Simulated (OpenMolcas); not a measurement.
# Os⁶⁺ among point charges: CASSCF and CASPT2 levels and susceptibility

How does a field of 4 point charges split the states of Os⁶⁺, and what χT follows?

The numbers are computed with OpenMolcas 26.06 (state-averaged CASSCF and CASPT2, spin-orbit coupling by RASSI with atomic mean-field integrals), except any that are marked as measured or tabulated.

## (1) What is computed

```
Species                           : Os⁶⁺ (osmium, Z = 76, 70 electrons)
Basis                             : ANO-RCC-VDZP [7s6p4d2f1g], 68 functions
Scalar Hamiltonian                : DKH2, point nucleus
Inactive shells                   : 1s 2s 2p 3s 3p 3d 4s 4p 4d 4f 5s 5p
Active space                      : 2 electrons in 5 orbitals (5d)
Some configurations of this space : 5d²
Orbitals                          : optimised for each spin and parity, averaged over all roots
```

Outer shells as boxes (Hund's rule):

5d2
```
5d [↑ ][↑ ][  ][  ][  ]
```

The ion sits among 4 point charges of -2 e arranged as a tetrahedron (Td), 2.01 Å from the ion.

The work runs as a chain of OpenMolcas steps in one folder; each step below is one input file. Labels, J, g values, rates, χT and fits are worked out afterwards by a script from the matrices that RASSI stores.

## (2) Basis and integrals

a.inp

```
&GATEWAY
Coord
1

Os 0.0 0.0 0.0
Basis=ANO-RCC-VDZP
Group=NoSym
NoMove
AngMom=0.0 0.0 0.0
AMFI
XField
4 Angstrom 0
1.160474 1.160474 1.160474 -2.000000
1.160474 -1.160474 -1.160474 -2.000000
-1.160474 1.160474 -1.160474 -2.000000
-1.160474 -1.160474 1.160474 -2.000000
&SEWARD
```

The run is started by

```bash
$ OMP_NUM_THREADS=1 MOLCAS_MEM=1689 MOLCAS_PROJECT=a pymolcas a.inp > a.log
```

Log:

```text
Basis set label: OS.ANO-RCC...7S6P4D2F1G.

      Electronic valence basis set:
      ------------------
      Associated Effective Charge  76.000000 au
      Associated Actual Charge     76.000000 au
      Nuclear Model: Point charge

      Shell  nPrim  nBasis  Cartesian Spherical Contaminant
         s      24       7        X
         p      21       6        X
         d      15       4                 X
         f      11       2                 X
         g       4       1                 X
                  Relativistic Douglas-Kroll-Hess integrals:
                    - DKH order of Hamiltonian: 2
                    - DKH order of Properties : 0
                  Atomic mean-field integrals
```

## (3) Reference wave functions, triplets, 10 roots

a.inp

```
&RASSCF
FileOrb=start.orb
Symmetry=1
Spin=3
nActEl=2 0 0
Inactive=34
Ras2=5
CIRoot=10 10 1
SDav=10
CIMx=300
Iter=120 100
PrWF=0.3
OrbListing=Nothing
MaxOrb=0
>>> COPY $Project.JobIph JOB001
```

start.orb holds the contracted functions of the basis, ordered by shell, or the orbitals of the step before.

Log, cut to the lines that bear on the results:

```text
[...]
      Number of active orbitals                  5
[...]
      Spin quantum number                      1.0
[...]
      Active orbitals                            5
[...]
      Number of CSFs                            10
      Number of root(s) required                10
[...]
      Convergence after  8 iterations
[...]
      Natural orbitals and occupation numbers for root  1
      sym 1:   0.000000  -0.000000   1.000000   0.000000   1.000000
      Natural orbitals and occupation numbers for root  2
      sym 1:   0.729282   0.000000   0.729282   0.270718   0.270718
      Natural orbitals and occupation numbers for root  3
      sym 1:  -0.000000   0.545472   0.454528   0.454528   0.545472
::    RASSCF root number  1 Total energy: -17242.35299377
::    RASSCF root number  2 Total energy: -17242.33823648
::    RASSCF root number  3 Total energy: -17242.33823648
[...]
::    RASSCF root number  7 Total energy: -17242.32708050
::    RASSCF root number  8 Total energy: -17242.27123107
::    RASSCF root number  9 Total energy: -17242.27123107
::    RASSCF root number 10 Total energy: -17242.27123107
```

## (4) CASSCF: singlets, 15 roots

a.inp

```
&RASSCF
FileOrb=start.orb
Symmetry=1
Spin=1
nActEl=2 0 0
Inactive=34
Ras2=5
CIRoot=15 15 1
SDav=15
CIMx=300
Iter=120 100
PrWF=0.3
OrbListing=Nothing
MaxOrb=0
>>> COPY $Project.JobIph JOB002
```

The run is started by

```bash
$ OMP_NUM_THREADS=1 MOLCAS_MEM=1689 MOLCAS_PROJECT=a pymolcas a.inp > a.log
```

Log, cut to the lines that bear on the results:

```text
[...]
      Number of active orbitals                  5
[...]
      Spin quantum number                      0.0
[...]
      Active orbitals                            5
[...]
      Number of CSFs                            15
      Number of root(s) required                15
[...]
      Convergence after  7 iterations
[...]
      Natural orbitals and occupation numbers for root  1
      sym 1:   0.000196   0.125923   0.878849   0.116184   0.878849
      Natural orbitals and occupation numbers for root  2
      sym 1:   0.161339   0.035612   0.878849   0.045351   0.878849
      Natural orbitals and occupation numbers for root  3
      sym 1:   0.235738   0.241883   0.000074   0.763151   0.759154
::    RASSCF root number  1 Total energy: -17242.28976178
::    RASSCF root number  2 Total energy: -17242.28976178
::    RASSCF root number  3 Total energy: -17242.27717224
[...]
::    RASSCF root number 12 Total energy: -17242.24221214
::    RASSCF root number 13 Total energy: -17242.24221214
::    RASSCF root number 14 Total energy: -17242.24221214
::    RASSCF root number 15 Total energy: -17242.11842181
```

## (5) State interaction with spin-orbit coupling

a.inp

```
&RASSI
NrOfJobIphs=2 10 15
1 2 3 4 5 6 7 8 9 10
1 2 3 4 5 6 7 8 9 10 11 12 13 14 15
IphNames
JOB001
JOB002
EJob
SpinOrbit
DIPRint=1.0
SOCoupling=1000.0
Subsets=2
Property=9
'ANGMOM' 1 'ANGMOM' 2 'ANGMOM' 3 'MLTPL  1' 1 'MLTPL  1' 2 'MLTPL  1' 3
'AMFI' 1 'AMFI' 2 'AMFI' 3
SOProperty=3
'ANGMOM' 1 'ANGMOM' 2 'ANGMOM' 3
```

The run is started by

```bash
$ OMP_NUM_THREADS=1 MOLCAS_MEM=1689 MOLCAS_PROJECT=a pymolcas a.inp > a.log
```

Log, cut to the lines that bear on the results:

```text
SPIN-FREE ENERGIES:
  (Shifted by EMIN (a.u.) =     -17242.3529937713)
 SF State       Relative EMIN(au)   Rel lowest level(eV)    D:o, cm**(-1)      L_eff
     1             0.0000000000        0.0000000000              0.0000         3.0
     2             0.0147572934        0.4015664107           3238.8515         3.0
     3             0.0147572934        0.4015664107           3238.8515         3.0
     4             0.0147572934        0.4015664107           3238.8515         3.0
     5             0.0259132691        0.7051359754           5687.3052         3.0
     6             0.0259132691        0.7051359754           5687.3052         3.0
     7             0.0259132691        0.7051359754           5687.3052         3.0
    11             0.0632319897        1.7206300941          13877.8176         2.3
    12             0.0632319897        1.7206300941          13877.8176         2.3
    13             0.0758215329        2.0632090174          16640.9030         2.1
[...]
Eigenvalues of complex Hamiltonian:
   -----------------------------------
  (Shifted by EMIN (a.u.) =     -17242.3529937713)
 SO State       Relative EMIN(au)   Rel lowest level(eV)    D:o, cm**(-1)     J-value
     1            -0.0486025694        0.0000000000              0.0000         1.6
     2            -0.0486025694        0.0000000001              0.0000         1.5
     3            -0.0486025694        0.0000000002              0.0000         1.7
     4            -0.0428814796        0.1556787823           1255.6341         1.9
     5            -0.0428814796        0.1556787822           1255.6341         1.1
     6             0.0024571064        1.3894045598          11206.3035         2.4
     7             0.0045828945        1.4472502004          11672.8601         2.4
     8             0.0045828945        1.4472502005          11672.8601         2.4
     9             0.0045828945        1.4472502007          11672.8601         2.4
    10             0.0059808636        1.4852908783          11979.6788         2.7
    11             0.0059808636        1.4852908782          11979.6788         2.3
[...]
```

These steps: 7 s of run time, 1 thread of Intel Xeon Platinum 8559C (Emerald Rapids), shared host.

Spin-free states, with their symmetry labels:

| state | degeneracy | E (cm-1) | free-ion L (%) |
| --- | --- | --- | --- |
| 3A2 | 1 | 0 | F (100) |
| 3T2 | 3 | 3239 | F (100) |
| 3T1 | 3 | 5687 | F (99) |
| 1E | 2 | 13878 | D (88) |
| 1T2 | 3 | 16641 | D (95) |
| 3T1 | 3 | 17945 | P (99) |
| 1A1 | 1 | 21033 | G (99) |
| 1T1 | 3 | 22032 | G (100) |
| 1E | 2 | 23704 | G (88) |
| 1T2 | 3 | 24314 | G (95) |
| 1A1 | 1 | 51483 | S (99) |

With spin-orbit coupling:

```tsv
E (cm-1)	Degeneracy	Label	2S+1
0.0	3	T2	3
1256	2	E	3
11206	1	A2	3
11673	3	T2	3
11980	3	T1	3
18291	1	A1	3
19372	3	T2	3
20653	2	E	3
21060	3	T1	3
22452	1	A1	3
22548	2	E	1
22983	3	T2	3
25991	3	T1	3
34602	1	A1	1
34879	2	E	1
35241	3	T1	1
36227	3	T2	1
38452	2	E	1
38873	3	T2	1
66170	1	A1	1
```

Powder χT (cm³ K/mol): 0.05 at 2 K, 0.06 at 5 K, 0.06 at 10 K, 0.06 at 20 K, 0.07 at 50 K, 0.09 at 100 K, 0.10 at 150 K, 0.12 at 200 K, 0.14 at 250 K, 0.15 at 300 K.

A ligand-field fit to the states below 45000 cm-1 gives 10Dq = -3269 cm-1, B = 927 cm-1 and C = 3849 cm-1 (C/B = 4.15), with a deviation of 24 cm-1.

Orbitals of the lowest block (energies include the constant potential of the surroundings):

| shell | space | energy (hartree) | mean occupation | ⟨r²⟩ (bohr²) |
| --- | --- | --- | --- | --- |
| 1s | inactive | -2724.6206 | 2.000 | 0.000402 |
| 2s | inactive | -480.9072 | 2.000 | 0.00656 |
| 2p | inactive | -420.7337 | 6.000 | 0.00546 |
| 3s | inactive | -114.9436 | 2.000 | 0.0428 |
| 3p | inactive | -96.8459 | 6.000 | 0.0435 |
| 3d | inactive | -75.6927 | 10.000 | 0.0364 |
| 4s | inactive | -26.1822 | 2.000 | 0.211 |
| 4p | inactive | -20.1070 | 6.000 | 0.239 |
| 4d | inactive | -12.2281 | 10.000 | 0.277 |
| 4f | inactive | -3.4627 | 14.000 | 0.365 |
| 5s | inactive | -4.7278 | 2.000 | 1.14 |
| 5p | inactive | -2.9795 | 6.000 | 1.44 |
| 5d | RAS2 |  | 2.000 | 2.37 |

## (6) CASPT2: IPEA 0.25, imaginary shift 0.1 (closed shells correlated: 4f 5s 5p)

a.inp

```
>>> COPY JOB001 $Project.JobIph
&CASPT2
Multistate=10 1 2 3 4 5 6 7 8 9 10
NoMult
Frozen=23
IPEA=0.25
Imaginary=0.1
MaxIter=60
WThr=0.0 0.3 0.05
PrWF=0.5
NoMix
>>> COPY JOB002 $Project.JobIph
&CASPT2
Multistate=15 1 2 3 4 5 6 7 8 9 10 11 12 13 14 15
NoMult
Frozen=23
IPEA=0.25
Imaginary=0.1
MaxIter=60
WThr=0.0 0.3 0.05
PrWF=0.5
NoMix
```

Log:

```text
Orbital specifications:
      -----------------------

      Symmetry species                           1
                                                 a
      Frozen orbitals                           23
      Inactive orbitals                         11
      Active orbitals                            5
      Secondary orbitals                        29
      Deleted orbitals                           0
      Number of basis functions                 68
Type of calculation                        SS-CASPT2
      Fock operator                              state-specific
      IPEA shift                                 0.25
      Real shift                                 0.00
      Imaginary shift                            0.10
      The input orbitals will be transformed to quasi-canonical
Reference energy:      -17242.3529937713
      E2 (Non-variational):      -0.6204748973
      Shift correction:          -0.0000696571
      E2 (Variational):          -0.6205445543
      Total energy:          -17242.9735383256
      Residual norm:              0.0000000809
      Reference weight:           0.94639
      Contributions to the CASPT2 correlation energy
      Active & Virtual Only:         -0.0022864023
      One Inactive Excited:          -0.0846949797
      Two Inactive Excited:          -0.5334935153
Reference energy:      -17242.3382364779
      E2 (Non-variational):      -0.6225484638
      Shift correction:          -0.0000717542
      E2 (Variational):          -0.6226202180
      Total energy:          -17242.9608566958
      Residual norm:              0.0000001595
      Reference weight:           0.94574
      Contributions to the CASPT2 correlation energy
      Active & Virtual Only:         -0.0024863595
      One Inactive Excited:          -0.0859396878
      Two Inactive Excited:          -0.5341224164
::    CASPT2 Root  1     Total energy: -17242.97353833
::    CASPT2 Root  2     Total energy: -17242.96085670
::    CASPT2 Root  3     Total energy: -17242.96128831
::    CASPT2 Root  4     Total energy: -17242.96060740
::    CASPT2 Root  5     Total energy: -17242.94969730
::    CASPT2 Root  6     Total energy: -17242.94969631
::    CASPT2 Root  7     Total energy: -17242.94991142
::    CASPT2 Root  8     Total energy: -17242.90055580
::    CASPT2 Root  9     Total energy: -17242.90070279
::    CASPT2 Root 10     Total energy: -17242.90029493
Orbital specifications:
      -----------------------

      Symmetry species                           1
                                                 a
      Frozen orbitals                           23
      Inactive orbitals                         11
      Active orbitals                            5
      Secondary orbitals                        29
      Deleted orbitals                           0
      Number of basis functions                 68
Type of calculation                        SS-CASPT2
      Fock operator                              state-specific
      IPEA shift                                 0.25
      Real shift                                 0.00
      Imaginary shift                            0.10
      The input orbitals will be transformed to quasi-canonical
Reference energy:      -17242.2897617816
      E2 (Non-variational):      -0.6286756325
      Shift correction:          -0.0001034115
      E2 (Variational):          -0.6287790439
      Total energy:          -17242.9185408255
      Residual norm:              0.0000002114
      Reference weight:           0.94298
      Contributions to the CASPT2 correlation energy
      Active & Virtual Only:         -0.0074327245
      One Inactive Excited:          -0.0831807098
      Two Inactive Excited:          -0.5380621982
Reference energy:      -17242.2897617816
      E2 (Non-variational):      -0.6286036384
      Shift correction:          -0.0001033705
      E2 (Variational):          -0.6287070089
      Total energy:          -17242.9184687905
      Residual norm:              0.0000002115
      Reference weight:           0.94300
      Contributions to the CASPT2 correlation energy
      Active & Virtual Only:         -0.0074327288
      One Inactive Excited:          -0.0831790276
      Two Inactive Excited:          -0.5379918820
::    CASPT2 Root  1     Total energy: -17242.91854083
::    CASPT2 Root  2     Total energy: -17242.91846879
::    CASPT2 Root  3     Total energy: -17242.90722491
::    CASPT2 Root  4     Total energy: -17242.90791137
::    CASPT2 Root  5     Total energy: -17242.90789710
::    CASPT2 Root  6     Total energy: -17242.88533080
::    CASPT2 Root  7     Total energy: -17242.88065141
::    CASPT2 Root  8     Total energy: -17242.88115361
::    CASPT2 Root  9     Total energy: -17242.88024115
::    CASPT2 Root 10     Total energy: -17242.87214559
::    CASPT2 Root 11     Total energy: -17242.87214721
::    CASPT2 Root 12     Total energy: -17242.86968332
::    CASPT2 Root 13     Total energy: -17242.86974208
::    CASPT2 Root 14     Total energy: -17242.86963248
::    CASPT2 Root 15     Total energy: -17242.75977154
```

Time for this run: 8.6 s (1 thread of Intel Xeon Platinum 8559C (Emerald Rapids), shared host).

SS-CASPT2: lowest energy less the reference's lowest, -0.6205 hartree; reference weights 0.941 to 0.946.

Spin-free states, with their symmetry labels:

| state | degeneracy | E (cm-1) | free-ion L (%) |
| --- | --- | --- | --- |
| 3A2 | 1 | 0 | F (100) |
| 3T2 | 3 | 2770 | F (100) |
| 3T1 | 3 | 5217 | F (99) |
| 1E | 2 | 12078 | D (88) |
| 1T2 | 3 | 14455 | D (95) |
| 3T1 | 3 | 16026 | P (99) |
| 1A1 | 1 | 19359 | G (99) |
| 1T1 | 3 | 20380 | G (100) |
| 1E | 2 | 22253 | G (88) |
| 1T2 | 3 | 22793 | G (95) |
| 1A1 | 1 | 46916 | S (99) |

With spin-orbit coupling:

```json
{"E (cm-1)": "0", "Degeneracy": "3", "Label": "T2", "2S+1": "3"}
{"E (cm-1)": "1090", "Degeneracy": "2", "Label": "E", "2S+1": "3"}
{"E (cm-1)": "11230", "Degeneracy": "1", "Label": "A2", "2S+1": "3"}
{"E (cm-1)": "11850", "Degeneracy": "3", "Label": "T2", "2S+1": "3"}
{"E (cm-1)": "12000", "Degeneracy": "3", "Label": "T1", "2S+1": "3"}
{"E (cm-1)": "16900", "Degeneracy": "1", "Label": "A1", "2S+1": "3"}
{"E (cm-1)": "19370", "Degeneracy": "3", "Label": "T2", "2S+1": "3"}
{"E (cm-1)": "20480", "Degeneracy": "2", "Label": "E", "2S+1": "3"}
{"E (cm-1)": "20840", "Degeneracy": "3", "Label": "T1", "2S+1": "3"}
{"E (cm-1)": "21370", "Degeneracy": "2", "Label": "E", "2S+1": "3"}
{"E (cm-1)": "21590", "Degeneracy": "3", "Label": "T2", "2S+1": "3"}
{"E (cm-1)": "21910", "Degeneracy": "1", "Label": "A1", "2S+1": "3"}
{"E (cm-1)": "24580", "Degeneracy": "3", "Label": "T1", "2S+1": "3"}
{"E (cm-1)": "33710", "Degeneracy": "1", "Label": "A1", "2S+1": "1"}
{"E (cm-1)": "33810", "Degeneracy": "2", "Label": "E", "2S+1": "1"}
{"E (cm-1)": "34300", "Degeneracy": "3", "Label": "T1", "2S+1": "1"}
{"E (cm-1)": "35160", "Degeneracy": "3", "Label": "T2", "2S+1": "1"}
{"E (cm-1)": "37390", "Degeneracy": "2", "Label": "E", "2S+1": "1"}
{"E (cm-1)": "37540", "Degeneracy": "3", "Label": "T2", "2S+1": "1"}
{"E (cm-1)": "62340", "Degeneracy": "1", "Label": "A1", "2S+1": "1"}
```

Powder χT (cm³ K/mol): 0.06 at 2 K, 0.06 at 5 K, 0.07 at 10 K, 0.07 at 20 K, 0.08 at 50 K, 0.10 at 100 K, 0.12 at 150 K, 0.14 at 200 K, 0.16 at 250 K, 0.17 at 300 K.

## (7) The methods side by side

A. CASSCF
B. SS-CASPT2, IPEA 0.25, imaginary shift 0.1 (closed shells correlated: 4f 5s 5p)

| method | ground state | first state of that spin (cm-1) | first gap with spin-orbit (cm-1) | χT at 300 K |
| --- | --- | --- | --- | --- |
| A | 3A2 | 3T2 3239 | 1255.6 | 0.15 |
| B | 3A2 | 3T2 2770 | 1093.9 | 0.17 |

## (8) Outcome

```
                                            quantity                                                                           value
                                              method  SS-CASPT2, IPEA 0.25, imaginary shift 0.1 (closed shells correlated: 4f 5s 5p)
                              spin-free ground state                                                 3A2, 1-fold in its orbital part
first state of the same spin within the active space                                                                3T2 at 2770 cm⁻¹
                                        lowest level                                                                       3-fold T2
                                          next level                                                                     1093.9 cm⁻¹
                                         χT at 300 K                                                                  0.17 cm³ K/mol
                           effective moment at 300 K                                                                         1.18 μB
```

Cost by method:

| method | time of its own steps | time with the reference |
| --- | --- | --- |
| A. CASSCF | 7 s | 7 s |
| B. SS-CASPT2, IPEA 0.25, imaginary shift 0.1, +4f 5s 5p | 8.6 s | 16 s |

Times are of one thread on a shared host.

The spin-free ground state (3A2) comes to 100 % from free-ion F terms and keeps the highest spin of the shell. χT at 300 K is 0.17, against 1.00 cm³ K/mol for the spin alone, so spin-orbit coupling lowers it. CASPT2 does not keep the components of a term degenerate, and the means are used. The field of point charges can differ much from that of real complexes. This is an electrostatic model: the charges have no orbitals.
